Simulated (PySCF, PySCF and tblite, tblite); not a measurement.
# C₆H₁₂O: conformers and averaged spectra, part 2 of 3

PySCF and tblite. Atoms count from 0.

### 8 Shieldings, conformer 3: wB97X-D/pcSseg-1 in chloroform

What the job is given:

```
{"job": {"xc": "wB97X-D", "basis": "pcSseg-1", "solvent": "chloroform", "kind": "nmr", "pop": false}, "charge": 0, "multiplicity": 1}
O     -1.953296    -0.631598    -0.881541
C     -1.318245    -0.395436     0.355020
C     -0.872621     1.066002     0.505225
C      0.309251     1.396126    -0.404399
C      1.477755     0.453173    -0.132576
C      1.049397    -0.998401    -0.327220
C     -0.129123    -1.339404     0.582692
H     -1.314429    -0.456067    -1.581497
H     -2.094027    -0.611362     1.099060
H     -1.717311     1.717299     0.272225
H     -0.588815     1.235908     1.545397
H      0.617721     2.429994    -0.236064
H      0.007737     1.314955    -1.452508
H      1.820527     0.592392     0.895256
H      2.310491     0.689217    -0.798761
H      0.773820    -1.163063    -1.372663
H      1.884168    -1.666036    -0.104217
H     -0.454995    -2.365836     0.403393
H      0.182191    -1.258615     1.625715
```

The program printed:

```text
coarse grid: 15048 points
cycle   1  E = -310.8282599309  dE =  1.132e+00  |g| = 6.290e-01  |ddm| = 3.687e+00
cycle   2  E = -310.8317483095  dE = -3.488e-03  |g| = 6.650e-01  |ddm| = 8.514e-01
cycle   3  E = -310.9041905881  dE = -7.244e-02  |g| = 4.911e-02  |ddm| = 4.371e-01
cycle   4  E = -310.9046375179  dE = -4.469e-04  |g| = 2.189e-02  |ddm| = 4.838e-02
cycle   5  E = -310.9047497361  dE = -1.122e-04  |g| = 4.978e-03  |ddm| = 2.134e-02
cycle   6  E = -310.9047557989  dE = -6.063e-06  |g| = 5.879e-04  |ddm| = 5.420e-03
final grid: 142920 points
cycle   7  E = -310.9619106848  dE = -2.343e-04  |g| = 4.314e-03  |ddm| = 5.097e-02
cycle   8  E = -310.9619150408  dE = -4.356e-06  |g| = 3.231e-03  |ddm| = 1.097e-02
cycle   9  E = -310.9619173477  dE = -2.307e-06  |g| = 6.042e-04  |ddm| = 2.819e-03
cycle  10  E = -310.9619174644  dE = -1.167e-07  |g| = 3.054e-04  |ddm| = 1.387e-03
cycle  11  E = -310.9619174805  dE = -1.609e-08  |g| = 4.441e-05  |ddm| = 2.705e-04
cycle  12  E = -310.9619174814  dE = -9.054e-10  |g| = 7.618e-06  |ddm| = 1.378e-04
converged SCF energy = -310.9619174814

GIAO shielding tensors (ppm)
atom      isotropic    diamagn.    paramagn.     s11        s22        s33       span
  0 O      292.199     393.533    -101.334    267.075    297.924    311.598     44.523
  1 C      118.801     244.614    -125.813     93.487    107.942    154.974     61.487
  2 C      151.273     247.517     -96.245    140.646    151.479    161.692     21.046
  3 C      164.570     247.462     -82.892    153.393    162.468    177.848     24.455
  4 C      158.517     247.113     -88.595    155.197    157.702    162.653      7.455
  5 C      164.578     247.459     -82.881    153.415    162.473    177.846     24.430
  6 C      151.282     247.513     -96.231    140.638    151.488    161.719     21.081
  7 H       29.922      33.927      -4.005     21.246     28.972     39.547     18.301
  8 H       27.922      30.331      -2.408     24.236     26.670     32.860      8.623
  9 H       30.025      30.105      -0.081     25.753     27.877     36.444     10.691
 10 H       30.423      31.240      -0.818     27.042     28.136     36.091      9.049
 11 H       30.237      29.687       0.550     25.090     27.837     37.785     12.695
 12 H       30.474      31.508      -1.034     27.119     28.829     35.473      8.354
 13 H       30.670      30.841      -0.171     26.937     28.568     36.506      9.569
 14 H       30.150      29.734       0.415     25.319     27.884     37.246     11.927
 15 H       30.474      31.508      -1.034     27.120     28.829     35.474      8.354
 16 H       30.239      29.689       0.550     25.090     27.839     37.787     12.697
 17 H       30.026      30.109      -0.083     25.756     27.878     36.445     10.689
 18 H       30.423      31.240      -0.817     27.041     28.135     36.093      9.053
```

Wall time 24 s (1 thread of Intel Xeon 6975P-C, shared host); peak memory 1.1 GiB.

Key values: HOMO -9.45 eV, LUMO 3.15 eV; dipole 2.15 D.

### 9 Single-point energy, conformer 3: B3LYP/def2-SVP in chloroform

The job, as its differences from that of step 8:

```diff
@@ -1,2 +1,2 @@
-{"job": {"xc": "wB97X-D", "basis": "pcSseg-1", "solvent": "chloroform", "kind": "nmr", "pop": false}, "charge": 0, "multiplicity": 1}
+{"job": {"xc": "B3LYP", "basis": "def2-SVP", "solvent": "chloroform", "kind": "sp"}, "charge": 0, "multiplicity": 1}
 O     -1.953296    -0.631598    -0.881541
```

The program printed:

```text
coarse grid: 15048 points
cycle   1  E = -310.6929589375  dE =  7.201e-01  |g| = 7.132e-01  |ddm| = 4.382e+00
cycle   2  E = -310.6114278901  dE =  8.153e-02  |g| = 9.751e-01  |ddm| = 1.814e+00
cycle   3  E = -310.8014867963  dE = -1.901e-01  |g| = 7.716e-02  |ddm| = 1.122e+00
cycle   4  E = -310.8024813714  dE = -9.946e-04  |g| = 3.635e-02  |ddm| = 1.079e-01
cycle   5  E = -310.8027799636  dE = -2.986e-04  |g| = 8.522e-03  |ddm| = 4.574e-02
cycle   6  E = -310.8027963313  dE = -1.637e-05  |g| = 1.045e-03  |ddm| = 1.287e-02
cycle   7  E = -310.8027965605  dE = -2.292e-07  |g| = 3.691e-04  |ddm| = 1.359e-03
final grid: 142920 points
cycle   8  E = -310.8704264675  dE = -6.377e-05  |g| = 6.293e-03  |ddm| = 5.601e-02
cycle   9  E = -310.8704190043  dE =  7.463e-06  |g| = 8.443e-03  |ddm| = 1.545e-02
cycle  10  E = -310.8704368153  dE = -1.781e-05  |g| = 6.782e-04  |ddm| = 8.987e-03
cycle  11  E = -310.8704368924  dE = -7.710e-08  |g| = 2.681e-04  |ddm| = 1.015e-03
cycle  12  E = -310.8704369054  dE = -1.292e-08  |g| = 5.252e-05  |ddm| = 2.981e-04
cycle  13  E = -310.8704369059  dE = -5.726e-10  |g| = 5.621e-06  |ddm| = 7.296e-05
converged SCF energy = -310.8704369059
```

Wall time 8.6 s (1 thread of Intel Xeon 6975P-C, shared host); peak memory 0.78 GiB.

This run: HOMO -7.09 eV, LUMO 1.30 eV; dipole 1.97 D.

### 10 Shieldings, conformer 4: wB97X-D/pcSseg-1 in chloroform

What the job is given:

```
{"job": {"xc": "wB97X-D", "basis": "pcSseg-1", "solvent": "chloroform", "kind": "nmr", "pop": false}, "charge": 0, "multiplicity": 1}
O     -1.703036    -0.941961     0.827430
C     -1.165385    -0.553359    -0.421122
C      0.192877    -1.210405    -0.693051
C      1.237426    -0.741371     0.315933
C      1.373170     0.776895     0.269224
C      0.028006     1.425267     0.579187
C     -1.030505     0.970261    -0.420754
H     -1.692293    -1.903248     0.881203
H     -1.867282    -0.848341    -1.222782
H      0.089089    -2.298944    -0.648385
H      0.509567    -0.946927    -1.704143
H      2.197043    -1.216834     0.101902
H      0.925827    -1.040199     1.319048
H      1.708197     1.083768    -0.724979
H      2.121834     1.105984     0.992705
H     -0.291640     1.135000     1.580906
H      0.116045     2.513033     0.549364
H     -1.996978     1.404082    -0.161910
H     -0.761765     1.296551    -1.427238
```

The program printed:

```text
coarse grid: 15048 points
cycle   1  E = -310.8264231060  dE =  1.137e+00  |g| = 6.315e-01  |ddm| = 3.691e+00
cycle   2  E = -310.8283030269  dE = -1.880e-03  |g| = 6.721e-01  |ddm| = 8.703e-01
cycle   3  E = -310.9032472477  dE = -7.494e-02  |g| = 4.516e-02  |ddm| = 4.546e-01
cycle   4  E = -310.9036163354  dE = -3.691e-04  |g| = 2.157e-02  |ddm| = 4.769e-02
cycle   5  E = -310.9037230837  dE = -1.067e-04  |g| = 4.565e-03  |ddm| = 2.028e-02
cycle   6  E = -310.9037283615  dE = -5.278e-06  |g| = 5.979e-04  |ddm| = 4.903e-03
final grid: 142920 points
cycle   7  E = -310.9623116692  dE = -2.150e-04  |g| = 5.347e-03  |ddm| = 5.152e-02
cycle   8  E = -310.9623168134  dE = -5.144e-06  |g| = 4.418e-03  |ddm| = 1.258e-02
cycle   9  E = -310.9623213464  dE = -4.533e-06  |g| = 4.100e-04  |ddm| = 3.390e-03
cycle  10  E = -310.9623214484  dE = -1.021e-07  |g| = 1.060e-04  |ddm| = 1.534e-03
cycle  11  E = -310.9623214520  dE = -3.539e-09  |g| = 6.140e-05  |ddm| = 2.329e-04
cycle  12  E = -310.9623214529  dE = -9.084e-10  |g| = 1.621e-05  |ddm| = 8.011e-05
converged SCF energy = -310.9623214529

GIAO shielding tensors (ppm)
atom      isotropic    diamagn.    paramagn.     s11        s22        s33       span
  0 O      286.638     392.053    -105.415    218.785    284.953    356.177    137.392
  1 C      117.979     243.387    -125.407     97.244    103.417    153.277     56.033
  2 C      149.039     248.290     -99.252    138.257    149.236    159.623     21.366
  3 C      163.819     246.661     -82.842    154.421    162.007    175.031     20.610
  4 C      157.524     246.842     -89.317    153.806    157.100    161.666      7.860
  5 C      163.830     246.183     -82.353    155.058    161.780    174.653     19.594
  6 C      152.412     246.763     -94.351    144.263    152.616    160.357     16.093
  7 H       30.979      32.122      -1.143     22.133     27.117     43.686     21.553
  8 H       27.571      30.201      -2.629     23.468     26.344     32.902      9.433
  9 H       30.178      31.052      -0.874     26.083     28.091     36.361     10.278
 10 H       30.387      31.423      -1.036     27.367     27.928     35.865      8.497
 11 H       30.391      29.792       0.599     25.166     28.175     37.832     12.666
 12 H       30.041      31.051      -1.010     26.631     28.723     34.770      8.139
 13 H       30.689      30.662       0.027     27.079     28.586     36.403      9.324
 14 H       30.132      29.437       0.695     25.358     27.865     37.175     11.818
 15 H       30.001      30.479      -0.478     26.563     28.641     34.799      8.236
 16 H       30.417      29.343       1.074     25.197     28.183     37.869     12.672
 17 H       29.954      29.593       0.361     25.724     27.786     36.351     10.627
 18 H       30.487      30.777      -0.290     27.211     28.067     36.183      8.972
```

It took 23 s on 1 thread of Intel Xeon 6975P-C, shared host; peak memory 1 GiB.

In short: HOMO -9.45 eV, LUMO 3.22 eV; dipole 1.85 D.

### 11 Single-point energy, conformer 4: B3LYP/def2-SVP in chloroform

The job, as its differences from that of step 10:

```diff
@@ -1,2 +1,2 @@
-{"job": {"xc": "wB97X-D", "basis": "pcSseg-1", "solvent": "chloroform", "kind": "nmr", "pop": false}, "charge": 0, "multiplicity": 1}
+{"job": {"xc": "B3LYP", "basis": "def2-SVP", "solvent": "chloroform", "kind": "sp"}, "charge": 0, "multiplicity": 1}
 O     -1.703036    -0.941961     0.827430
```

The program printed:

```text
coarse grid: 15048 points
cycle   1  E = -310.6904727375  dE =  7.264e-01  |g| = 7.219e-01  |ddm| = 4.386e+00
cycle   2  E = -310.5925575937  dE =  9.792e-02  |g| = 1.017e+00  |ddm| = 1.827e+00
cycle   3  E = -310.8024599483  dE = -2.099e-01  |g| = 6.951e-02  |ddm| = 1.148e+00
cycle   4  E = -310.8032106080  dE = -7.507e-04  |g| = 3.617e-02  |ddm| = 1.019e-01
cycle   5  E = -310.8035063943  dE = -2.958e-04  |g| = 7.933e-03  |ddm| = 4.353e-02
cycle   6  E = -310.8035204061  dE = -1.401e-05  |g| = 1.154e-03  |ddm| = 1.131e-02
cycle   7  E = -310.8035206840  dE = -2.779e-07  |g| = 3.698e-04  |ddm| = 1.403e-03
final grid: 142920 points
cycle   8  E = -310.8713067160  dE = -6.464e-05  |g| = 6.408e-03  |ddm| = 5.338e-02
cycle   9  E = -310.8712996759  dE =  7.040e-06  |g| = 8.342e-03  |ddm| = 1.626e-02
cycle  10  E = -310.8713177382  dE = -1.806e-05  |g| = 4.952e-04  |ddm| = 9.047e-03
cycle  11  E = -310.8713177815  dE = -4.331e-08  |g| = 2.169e-04  |ddm| = 8.896e-04
cycle  12  E = -310.8713177892  dE = -7.751e-09  |g| = 6.571e-05  |ddm| = 2.320e-04
cycle  13  E = -310.8713177901  dE = -8.220e-10  |g| = 6.434e-06  |ddm| = 7.859e-05
converged SCF energy = -310.8713177901
```

Wall time 7.8 s (1 thread of Intel Xeon 6975P-C, shared host); peak memory 0.76 GiB.

This run: HOMO -7.10 eV, LUMO 1.35 eV; dipole 1.69 D.

### 12 Averages: properties at wB97X-D/pcSseg-1 in chloroform

What the job is given:

```
{"job": {"study": "conf", "smiles": "OC1CCCCC1", "search": {"seed": 1739, "n_embed": 90, "ff_keep": 18, "window": 3.0, "nmax": 10, "temps": [150, 200, 250, 298.15, 400], "t_ref": 298.15, "order": 0.002}, "level": {"nmr": {"xc": "wB97X-D", "basis": "pcSseg-1", "solvent": "chloroform"}, "sp": {"xc": "B3LYP", "basis": "def2-SVP", "solvent": "chloroform"}}, "kind": "conf"}, "charge": 0, "multiplicity": 1}
O      2.589111    -0.249525     0.088994
C      1.244600    -0.104016    -0.325642
C      0.615560     1.178972     0.224068
C     -0.854811     1.270192    -0.171701
C     -1.620403     0.049882     0.330519
C     -0.997889    -1.230203    -0.219131
C      0.472171    -1.323039     0.173952
H      3.073137     0.551292    -0.139488
H      1.201214    -0.078408    -1.428813
H      0.707301     1.171612     1.312581
H      1.160388     2.048990    -0.154904
H     -0.933176     1.323895    -1.260388
H     -1.291071     2.182184     0.240937
H     -2.666743     0.116779     0.025453
H     -1.589039     0.027763     1.422020
H     -1.535096    -2.100322     0.162439
H     -1.083009    -1.235059    -1.308447
H      0.570913    -1.367878     1.259814
H      0.927039    -2.223862    -0.239725
```

The program printed:

```text
conformer  sym    E(xTB)   E(DFT)   G(298.15 K)  weight  dipole/D
    1     Cs      0.000    0.042    0.630   0.1749    1.874
    2     C1      1.180    0.000    0.000   0.5069    1.792
    3     Cs      0.965    0.696    1.365   0.0506    1.973
    4     C1      2.005    0.339    0.378   0.2676    1.693

mean shielding (ppm) by class
class atoms           150 K      200 K      250 K   298.15 K      400 K
  0 O  0            276.615    277.298    277.795    278.151    278.664
  1 C  1            113.383    113.708    113.933    114.089    114.308
  2 C  2,6          148.599    148.717    148.805    148.869    148.961
  3 C  3,5          160.351    160.582    160.745     160.86    161.021
  4 C  4            158.307    158.264    158.238    158.222    158.202
  5 H  7             30.754     30.764     30.767     30.766     30.762
  6 H  8             28.068     28.044     28.029     28.018     28.003
  7 H  9,17          30.556     30.526     30.504     30.489     30.468
  8 H  10,18         29.992     30.019     30.038     30.052      30.07
  9 H  11,16         30.558     30.544     30.535     30.528     30.518
 10 H  12,15         30.071     30.074     30.077      30.08     30.086
 11 H  13            30.311     30.337     30.354     30.366     30.383
 12 H  14            30.641     30.607     30.584     30.568     30.546
```

The search (ETKDG and KDG, MMFF94s, GFN2-xTB) embedded 90 structures, kept 9 distinct ones after the force field and 4 after xTB; 4 were carried on (window 3.0 kcal/mol at the search's own energies). Energies: B3LYP/def2-SVP in chloroform with D3(BJ).

Conformer by conformer (298 K):

| no. | group | mirror pair | ΔE xTB | ΔE DFT | ΔG | weight (%) | μ (D) | H7–O0–C1–C2 (°) | A, B, C (GHz) |
| --- | --- | --- | --- | --- | --- | --- | --- | --- | --- |
| 1 | Cs | no | 0.00 | 0.04 | 0.63 | 17.5 | 1.87 | 62 | 4.33, 2.24, 1.63 |
| 2 | C1 | yes | 1.18 | 0.00 | 0.00 | 50.7 | 1.79 | -53 | 4.34, 2.26, 1.63 |
| 3 | Cs | no | 0.96 | 0.70 | 1.36 | 5.1 | 1.97 | 62 | 3.62, 2.63, 1.98 |
| 4 | C1 | yes | 2.00 | 0.34 | 0.38 | 26.8 | 1.69 | -51 | 3.60, 2.68, 2.02 |

Energies in kcal/mol. ΔG holds xTB vibrations and rotation, symmetry numbers and mirror pairs.

Weights (%) by temperature:

| no. | 150 K | 200 K | 250 K | 298 K | 400 K |
| --- | --- | --- | --- | --- | --- |
| 2 | 63.0 | 57.0 | 53.2 | 50.7 | 47.3 |
| 4 | 18.5 | 22.6 | 25.2 | 26.8 | 28.7 |
| 1 | 16.9 | 17.5 | 17.5 | 17.5 | 17.3 |
| 3 | 1.6 | 2.9 | 4.1 | 5.1 | 6.7 |

How the weights hang on the way they are made:

| scheme | 2 | 4 | 1 | 3 | mean μ (D) |
| --- | --- | --- | --- | --- | --- |
| DFT free energy | 51 | 27 | 17 | 5 | 1.79 |
| DFT energy, symmetry counted | 46 | 26 | 21 | 7 | 1.80 |
| DFT energy alone | 36 | 20 | 33 | 11 | 1.82 |
| xTB energy, symmetry counted | 18 | 4 | 65 | 13 | 1.86 |
| xTB free energy | 23 | 5 | 62 | 11 | 1.86 |
| lowest conformer only | 100 | 0 | 0 | 0 | 1.79 |
| equal weights | 25 | 25 | 25 | 25 | 1.83 |
| conformers found from three starts alone | 61 | 32 | 0 | 6 | 1.77 |

Shifts against references run at the same level (¹H TMS 31.81, ¹³C TMS 187.7 ppm of shielding), by class of atoms, at 298 K:

| atoms | environment | no. 2 | no. 4 | no. 1 | average |
| --- | --- | --- | --- | --- | --- |
| C1 | sp3 CH bonded to O | 75.5 | 69.7 | 75.4 | 73.6 |
| C2, C6 | sp3 CH2 in a ring | 39.2 | 37.0 | 41.3 | 38.9 |
| C4 | sp3 CH2 in a ring | 29.2 | 30.2 | 29.4 | 29.5 |
| C3, C5 | sp3 CH2 in a ring | 28.1 | 23.9 | 29.0 | 26.9 |
| H8 | hydrogen on an sp3 CH bonded to O | 3.69 | 4.24 | 3.38 | 3.79 |
| H10, H18 | hydrogen on an sp3 CH2 in a ring | 1.90 | 1.38 | 2.05 | 1.76 |
| H12, H15 | hydrogen on an sp3 CH2 in a ring | 1.73 | 1.79 | 1.75 | 1.73 |
| H13 | hydrogen on an sp3 CH2 in a ring | 1.60 | 1.12 | 1.59 | 1.45 |
| H9, H17 | hydrogen on an sp3 CH2 in a ring | 1.18 | 1.75 | 0.97 | 1.32 |
| H11, H16 | hydrogen on an sp3 CH2 in a ring | 1.20 | 1.41 | 1.25 | 1.29 |
| H14 | hydrogen on an sp3 CH2 in a ring | 1.05 | 1.68 | 1.02 | 1.24 |
| H7 | hydrogen on an alcohol oxygen | 1.22 | 0.83 | 0.62 | 1.05 |
| O0 | alcohol oxygen | 274.9 (σ) | 286.6 (σ) | 270.4 (σ) | 278.2 (σ) |

Effective distances for nuclear Overhauser effects, ⟨r⁻⁶⟩^(−1/6) over all pairs of two classes (Å): H13···H14 1.77; H9···H10 1.98; H11···H12 1.98; H7···H8 2.42; H8···H10 2.46; H11···H13 2.48; H12···H14 2.48; H12···H13 2.60.

### 13 Shieldings, conformer 1: B3LYP/pcSseg-1 in cyclohexane

What the job is given:

```
{"job": {"xc": "B3LYP", "basis": "pcSseg-1", "solvent": "cyclohexane", "kind": "nmr", "pop": false}, "charge": 0, "multiplicity": 1}
O      2.578904    -0.458880     0.283740
C      1.184738    -0.291703     0.429476
C      0.398187    -1.270387    -0.447921
C     -1.102349    -1.105360    -0.228030
C     -1.533830     0.327920    -0.524629
C     -0.752684     1.309625     0.344035
C      0.747820     1.144290     0.124158
H      2.813445    -0.276102    -0.633548
H      0.992307    -0.513889     1.484902
H      0.637962    -1.078118    -1.498374
H      0.707574    -2.290915    -0.214233
H     -1.343529    -1.348729     0.809018
H     -1.646849    -1.799860    -0.871015
H     -2.604263     0.438848    -0.340450
H     -1.351282     0.551294    -1.578573
H     -1.048640     2.333809     0.107970
H     -0.985076     1.127082     1.395496
H      0.993632     1.377334    -0.916555
H      1.304130     1.832990     0.762826
```

The program printed:

```text
coarse grid: 15048 points
cycle   1  E = -310.8823239196  dE =  7.653e-01  |g| = 7.460e-01  |ddm| = 3.754e+00
cycle   2  E = -310.7929080224  dE =  8.942e-02  |g| = 1.028e+00  |ddm| = 1.518e+00
cycle   3  E = -310.9955988737  dE = -2.027e-01  |g| = 8.164e-02  |ddm| = 9.627e-01
cycle   4  E = -310.9965358422  dE = -9.370e-04  |g| = 4.191e-02  |ddm| = 8.772e-02
cycle   5  E = -310.9969223037  dE = -3.865e-04  |g| = 7.767e-03  |ddm| = 4.100e-02
cycle   6  E = -310.9969351517  dE = -1.285e-05  |g| = 1.217e-03  |ddm| = 8.352e-03
cycle   7  E = -310.9969354395  dE = -2.878e-07  |g| = 4.137e-04  |ddm| = 1.181e-03
final grid: 142920 points
cycle   8  E = -311.0671969603  dE = -5.787e-05  |g| = 7.079e-03  |ddm| = 2.922e-02
cycle   9  E = -311.0671867244  dE =  1.024e-05  |g| = 9.673e-03  |ddm| = 1.382e-02
cycle  10  E = -311.0672093621  dE = -2.264e-05  |g| = 9.164e-04  |ddm| = 8.336e-03
cycle  11  E = -311.0672094941  dE = -1.320e-07  |g| = 3.449e-04  |ddm| = 9.774e-04
cycle  12  E = -311.0672095139  dE = -1.980e-08  |g| = 5.482e-05  |ddm| = 2.885e-04
cycle  13  E = -311.0672095144  dE = -5.734e-10  |g| = 7.358e-06  |ddm| = 5.357e-05
converged SCF energy = -311.0672095144

GIAO shielding tensors (ppm)
atom      isotropic    diamagn.    paramagn.     s11        s22        s33       span
  0 O      256.871     389.385    -132.514    229.697    255.926    284.991     55.294
  1 C      103.983     244.584    -140.601     79.615     91.570    140.764     61.149
  2 C      138.219     248.021    -109.802    126.089    135.495    153.073     26.984
  3 C      151.113     247.323     -96.209    146.409    147.655    159.276     12.866
  4 C      150.429     247.116     -96.688    145.143    150.639    155.504     10.361
  5 C      151.121     247.327     -96.206    146.420    147.664    159.278     12.858
  6 C      138.226     247.996    -109.771    126.085    135.501    153.092     27.007
  7 H       31.605      32.401      -0.796     23.977     29.274     41.563     17.585
  8 H       28.417      31.399      -2.982     24.742     29.603     30.904      6.162
  9 H       30.923      32.301      -1.378     28.159     29.848     34.762      6.602
 10 H       29.648      30.328      -0.680     25.637     28.473     34.833      9.196
 11 H       30.510      31.286      -0.776     26.911     28.672     35.948      9.037
 12 H       29.978      29.564       0.414     25.022     28.098     36.815     11.793
 13 H       30.148      29.512       0.636     25.686     28.046     36.712     11.027
 14 H       30.773      31.293      -0.520     27.496     28.600     36.223      8.728
 15 H       29.978      29.626       0.353     25.022     28.097     36.816     11.793
 16 H       30.510      31.318      -0.808     26.910     28.672     35.949      9.039
 17 H       30.924      32.328      -1.404     28.159     29.849     34.763      6.604
 18 H       29.649      30.380      -0.731     25.637     28.475     34.834      9.197
```

It took 18 s on 1 thread of Intel Xeon 6975P-C, shared host; peak memory 0.99 GiB.

This run: HOMO -7.17 eV, LUMO 1.23 eV; dipole 1.87 D.

(Continued in part 3 of 3.)
